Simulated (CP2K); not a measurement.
# One shape, several levels: C6H5Cl (chlorobenzene)

Aim: a comparison of 3 runs (PM3, RM1, GFN1-xTB) of C6H5Cl (chlorobenzene). 

The calculation is run with CP2K 2026.2.

5 further runs of the same task are left out: 1 that didn't finish, 4 set aside as unsound or not needed.

## Step 1: The system as given

The species is C6H5Cl (12 atoms), meant as a singlet with charge 0. As SMILES, `Clc1ccccc1`. The shape is that of a GFN2-xTB optimisation.

Bond lengths: Cl1–C2 1.732 Å, C2–C3 1.385 Å, C3–C4 1.384 Å, C4–C5 1.385 Å, C5–C6 1.385 Å, C2–C7 1.385 Å, C6–C7 1.384 Å, C3–H8 1.079 Å, C4–H9 1.080 Å, C5–H10 1.080 Å, C6–H11 1.080 Å, C7–H12 1.079 Å. Some angles: Cl1–C2–C3 119.5°, Cl1–C2–C7 119.5°, C3–C2–C7 121.1°, C2–C3–C4 119.2°, C3–C4–C5 120.3°, C4–C5–C6 119.9°, C5–C6–C7 120.3°, C2–C7–C6 119.2°, C2–C3–H8 120.1°, C4–C3–H8 120.7°.

## Step 2: Energy and forces at PM3 (run 1)

Input file run.inp:

```
&GLOBAL
  PROJECT_NAME run
  RUN_TYPE ENERGY_FORCE
  PRINT_LEVEL MEDIUM
&END GLOBAL

&FORCE_EVAL
  METHOD Quickstep
  &DFT
    &QS
      METHOD PM3
      EPS_DEFAULT 1.0E-10
      &SE
        &COULOMB
          CUTOFF [angstrom] 50
          RC_RANGE [angstrom] 0
        &END COULOMB
        &EXCHANGE
          CUTOFF [angstrom] 50
          RC_RANGE [angstrom] 0
        &END EXCHANGE
      &END SE
    &END QS
    &POISSON
      PERIODIC NONE
      POISSON_SOLVER ANALYTIC
    &END POISSON
    &SCF
      SCF_GUESS ATOMIC
      EPS_SCF 1.0E-07
      MAX_SCF 100
      ADDED_MOS 4
      &DIAGONALIZATION
        ALGORITHM STANDARD
      &END DIAGONALIZATION
      &MIXING
        METHOD DIRECT_P_MIXING
        ALPHA 0.4
      &END MIXING
    &END SCF
    &PRINT
      &MOMENTS
        PERIODIC F
        REFERENCE COM
        MAX_MOMENT 1
      &END MOMENTS
      &MO ON
        ENERGIES T
        OCCUPATION_NUMBERS T
        NDIGITS 6
        &EACH
          QS_SCF 0
        &END EACH
        ADD_LAST NUMERIC
      &END MO
      &HIRSHFELD OFF
      &END HIRSHFELD
    &END PRINT
  &END DFT
  &SUBSYS
    # box in angstrom
    &CELL
      ABC 15.1 17.5 15.2
      PERIODIC NONE
    &END CELL
    &COORD
      Cl    -0.099080    -3.036290    -0.284690
      C     -0.043170    -1.312950    -0.123200
      C     -0.877000    -0.686380     0.788210
      C     -0.826800     0.691340     0.912180
      C      0.046690     1.432360     0.134150
      C      0.875400     0.793680    -0.773080
      C      0.835470    -0.583310    -0.907400
      H     -1.554730    -1.270080     1.391270
      H     -1.474600     1.185880     1.620670
      H      0.081880     2.506610     0.234560
      H      1.558240     1.367850    -1.381090
      H      1.477690    -1.088710    -1.611590
    &END COORD
    &TOPOLOGY
      &CENTER_COORDINATES
      &END CENTER_COORDINATES
    &END TOPOLOGY
  &END SUBSYS
  # extra output
  &PRINT
    &FORCES ON
    &END FORCES
  &END PRINT
&END FORCE_EVAL
```

Launch:

```
$ OMP_NUM_THREADS=1 cp2k.psmp -i run.inp -o run.out
```

What it wrote:

```text
CP2K| version string:                                       CP2K version 2026.2
[...]
 GLOBAL| Method name                                                        CP2K
[...]
 GLOBAL| Run type                                                   ENERGY_FORCE
[...]
                             - Atoms:                                         12
[...]
                             - Spherical basis functions:                     33
[...]
 Number of electrons:                                                         36
[...]
     1 P_Mix/Diag. 0.40E+00    0.0     0.74071183       -30.7499741829 -3.07E+01
[...]
    18 DIIS/Diag.  0.55E-07    0.0     0.00000006       -40.5780782431 -1.35E-13
  *** SCF run converged in    18 steps ***
  Core-core repulsion energy [eV]:                           3112.85135090797576
  Core Hamiltonian energy [eV]:                             -1660.79542431171694
  Two-electron integral energy [eV]:                        -5112.48317966291961
  Electronic energy [eV]:                                   -4217.03701414317675
  Total energy [eV]:                                        -1104.18566323520076
  Atomic reference energy [eV]:                              1104.95790930068961
  Heat of formation [kcal/mol]:                                17.80841874215792
[...]
 SE_DIPOLE| Moment [Debye]         -0.03456216      -1.04995402      -0.09900264
 SE_DIPOLE| Derivative [a.u.]       0.00000000       0.00000000       0.00000000
 ENERGY| Total FORCE_EVAL ( QS ) energy [hartree]            -40.578078243130619
[...]
```

Wall time 0.5 s (1 thread of Arm Neoverse N1, shared host); peak memory 0.14 GiB.

## Step 3: Energy and forces at RM1 (run 2)

Input file molecule.inp:

```
&GLOBAL
 PROJECT molecule
 RUN_TYPE ENERGY_FORCE
 PRINT_LEVEL MEDIUM
&END

&FORCE_EVAL
 METHOD Quickstep
 &DFT
  &QS
   METHOD RM1
   EPS_DEFAULT 1.0E-10
   &SE
    &COULOMB
     CUTOFF [angstrom] 50
     RC_RANGE [angstrom] 0
    &END
    &EXCHANGE
     CUTOFF [angstrom] 50
     RC_RANGE [angstrom] 0
    &END
   &END
  &END
  &POISSON
   PERIODIC NONE
   POISSON_SOLVER ANALYTIC
  &END
  &SCF
   SCF_GUESS CORE
   EPS_SCF 1.0E-09
   MAX_SCF 97
   ADDED_MOS 4
   EPS_DIIS 1
   &DIAGONALIZATION
    ALGORITHM STANDARD
   &END
   &MIXING
    METHOD DIRECT_P_MIXING
    ALPHA 0.4
   &END
  &END
  &PRINT
   &MOMENTS
    PERIODIC F
    REFERENCE COM
    MAX_MOMENT 1
   &END
   &MO ON
    ENERGIES T
    OCCUPATION_NUMBERS T
    NDIGITS 6
    &EACH
     QS_SCF 0
    &END
    ADD_LAST NUMERIC
   &END
   &HIRSHFELD OFF
   &END
  &END
 &END
 &SUBSYS
  &CELL
   ABC 19.1 21.5 19.2
   PERIODIC NONE
  &END
  &COORD
   Cl     9.449165     7.978550     9.310770
   C      9.505075     9.701890     9.472260
   C      8.671245    10.328460    10.383670
   C      8.721445    11.706180    10.507640
   C      9.594935    12.447200     9.729610
   C     10.423645    11.808520     8.822380
   C     10.383715    10.431530     8.688060
   H      7.993515     9.744760    10.986730
   H      8.073645    12.200720    11.216130
   H      9.630125    13.521450     9.830020
   H     11.106485    12.382690     8.214370
   H     11.025935     9.926130     7.983870
  &END
 &END
 &PRINT
  &FORCES ON
  &END
 &END
&END
```

Launch:

```
$ OMP_NUM_THREADS=1 cp2k.psmp molecule.inp > molecule.out
```

What it wrote:

```text
CP2K| version string:                                       CP2K version 2026.2
[...]
 GLOBAL| Method name                                                        CP2K
[...]
 GLOBAL| Run type                                                   ENERGY_FORCE
[...]
                             - Atoms:                                         12
[...]
                             - Spherical basis functions:                     33
[...]
 Number of electrons:                                                         36
[...]
     1 P_Mix/Diag. 0.40E+00    0.0     0.54293287       -42.4891289966 -4.25E+01
[...]
    36 DIIS/Diag.  0.10E-08    0.0     8.1069E-10       -44.3141183561  4.26E-14
  *** SCF run converged in    36 steps ***
  Core-core repulsion energy [eV]:                           3201.36735513090298
  Core Hamiltonian energy [eV]:                             -1900.33635794500196
  Two-electron integral energy [eV]:                        -5013.75896407690379
  Electronic energy [eV]:                                   -4407.21583998345432
  Total energy [eV]:                                        -1205.84848485255065
  Atomic reference energy [eV]:                              1206.49439937068951
  Heat of formation [kcal/mol]:                                14.89514382100221
[...]
 SE_DIPOLE| Moment [Debye]         -0.06016032      -1.83544720      -0.17258400
 SE_DIPOLE| Derivative [a.u.]       0.00000000       0.00000000       0.00000000
 ENERGY| Total FORCE_EVAL ( QS ) energy [hartree]            -44.314118356094397
[...]
```

Run time: 0.51 s. Hardware: 1 thread of Arm Neoverse N1, shared host; peak memory 0.14 GiB.

## Step 4: The energy at GFN1-xTB (run 3)

Input file qs.inp:

```
&GLOBAL
    PROJECT qs
    RUN_TYPE ENERGY
    PRINT_LEVEL MEDIUM
&END GLOBAL

&FORCE_EVAL
    METHOD QS
    &DFT
        CHARGE 0
        MULTIPLICITY 1
        &QS
            METHOD XTB
            EPS_DEFAULT 1.0E-10
            &XTB
                GFN_TYPE 1
                CHECK_ATOMIC_CHARGES F
            &END XTB
        &END QS
        ! no periodic images
        &POISSON
            PERIODIC NONE
            POISSON_SOLVER ANALYTIC
        &END POISSON
        &SCF
            SCF_GUESS ATOMIC
            EPS_SCF 1.0E-07
            MAX_SCF 150
            ADDED_MOS 4
            &DIAGONALIZATION
                ALGORITHM STANDARD
            &END DIAGONALIZATION
            &MIXING
                METHOD BROYDEN_MIXING
                ALPHA 0.3
                NBUFFER 8
            &END MIXING
            &SMEAR ON
                METHOD FERMI_DIRAC
                ELECTRONIC_TEMPERATURE [K] 300
            &END SMEAR
        &END SCF
        &PRINT
            &MOMENTS
                PERIODIC F
                REFERENCE COM
                MAX_MOMENT 1
            &END MOMENTS
            &MO ON
                ENERGIES T
                OCCUPATION_NUMBERS T
                NDIGITS 6
                &EACH
                    QS_SCF 0
                &END EACH
                ADD_LAST NUMERIC
            &END MO
            &HIRSHFELD OFF
            &END HIRSHFELD
        &END PRINT
    &END DFT
    ! structure
    &SUBSYS
        &CELL
            ABC [angstrom] 15.1 17.5 15.2
            PERIODIC NONE
        &END CELL
        &COORD
            Cl     7.449165     5.978550     7.310770
            C      7.505075     7.701890     7.472260
            C      6.671245     8.328460     8.383670
            C      6.721445     9.706180     8.507640
            C      7.594935    10.447200     7.729610
            C      8.423645     9.808520     6.822380
            C      8.383715     8.431530     6.688060
            H      5.993515     7.744760     8.986730
            H      6.073645    10.200720     9.216130
            H      7.630125    11.521450     7.830020
            H      9.106485    10.382690     6.214370
            H      9.025935     7.926130     5.983870
        &END COORD
    &END SUBSYS
&END FORCE_EVAL
```

Launch:

```
$ OMP_NUM_THREADS=1 cp2k.psmp qs.inp > qs.out
```

What it wrote:

```text
CP2K| version string:                                       CP2K version 2026.2
[...]
 GLOBAL| Method name                                                        CP2K
[...]
 GLOBAL| Run type                                                         ENERGY
[...]
                             - Atoms:                                         12
[...]
                             - Spherical basis functions:                     43
[...]
 Number of electrons:                                                         36
[...]
     1 NoMix/Diag. 0.30E+00    0.0     0.20852178       -19.6059102072 -1.96E+01
[...]
    35 Broy./Diag. 0.30E+00    0.0     0.00000002       -19.6134836281  4.09E-08
  *** SCF run converged in    35 steps ***
[...]
  Fermi energy:                                                -0.30185282626241
[...]
 TB_DIPOLE| Moment [Debye]          0.04524115       1.38679973       0.13006809
 TB_DIPOLE| Derivative [a.u.]       0.00000000       0.00000000       0.00000000
[...]
 ENERGY| Total FORCE_EVAL ( QS ) energy [hartree]            -19.613483628094031
[...]
```

Wall time 0.69 s (1 thread of Arm Neoverse N1, shared host); peak memory 0.15 GiB.

## Step 5: All runs side by side

```
run     level  SCF convergence threshold  iteration cap  energy (Eh)  dipole moment (D)  HOMO energy (eV)  LUMO energy (eV)  wall time
  1       PM3                      1e-07            100   -40.578078               1.06             -9.52              0.06      0.5 s
  2       RM1                      1e-09             97   -44.314118               1.84             -9.51              0.22     0.51 s
  3  GFN1-xTB                      1e-07            150   -19.613484               1.39            -11.70             -7.33     0.69 s
```

## Step 6: Outcome

| quantity | value |
| --- | --- |
| run 3: total energy | -19.61348 Eh |
| run 3: dipole moment (from atomic charges alone) | 1.39 D |
| run 3: HOMO energy | -11.70 eV |
| run 3: LUMO energy | -7.33 eV |
| run 3: HOMO–LUMO gap | 4.37 eV |
| run 3: dispersion energy | -14.74 kJ/mol |

What this shows: The dipole moment (its size) runs from 1.06 D (PM3) to 1.84 D (RM1). Some of these are taken from atomic charges alone. The HOMO–LUMO gap runs from 4.37 eV (GFN1-xTB) to 9.73 eV (RM1). Force-field and semi-empirical energies have zeros of their own, so their totals don't compare. All runs together took 1.7 s, the longest 0.69 s.
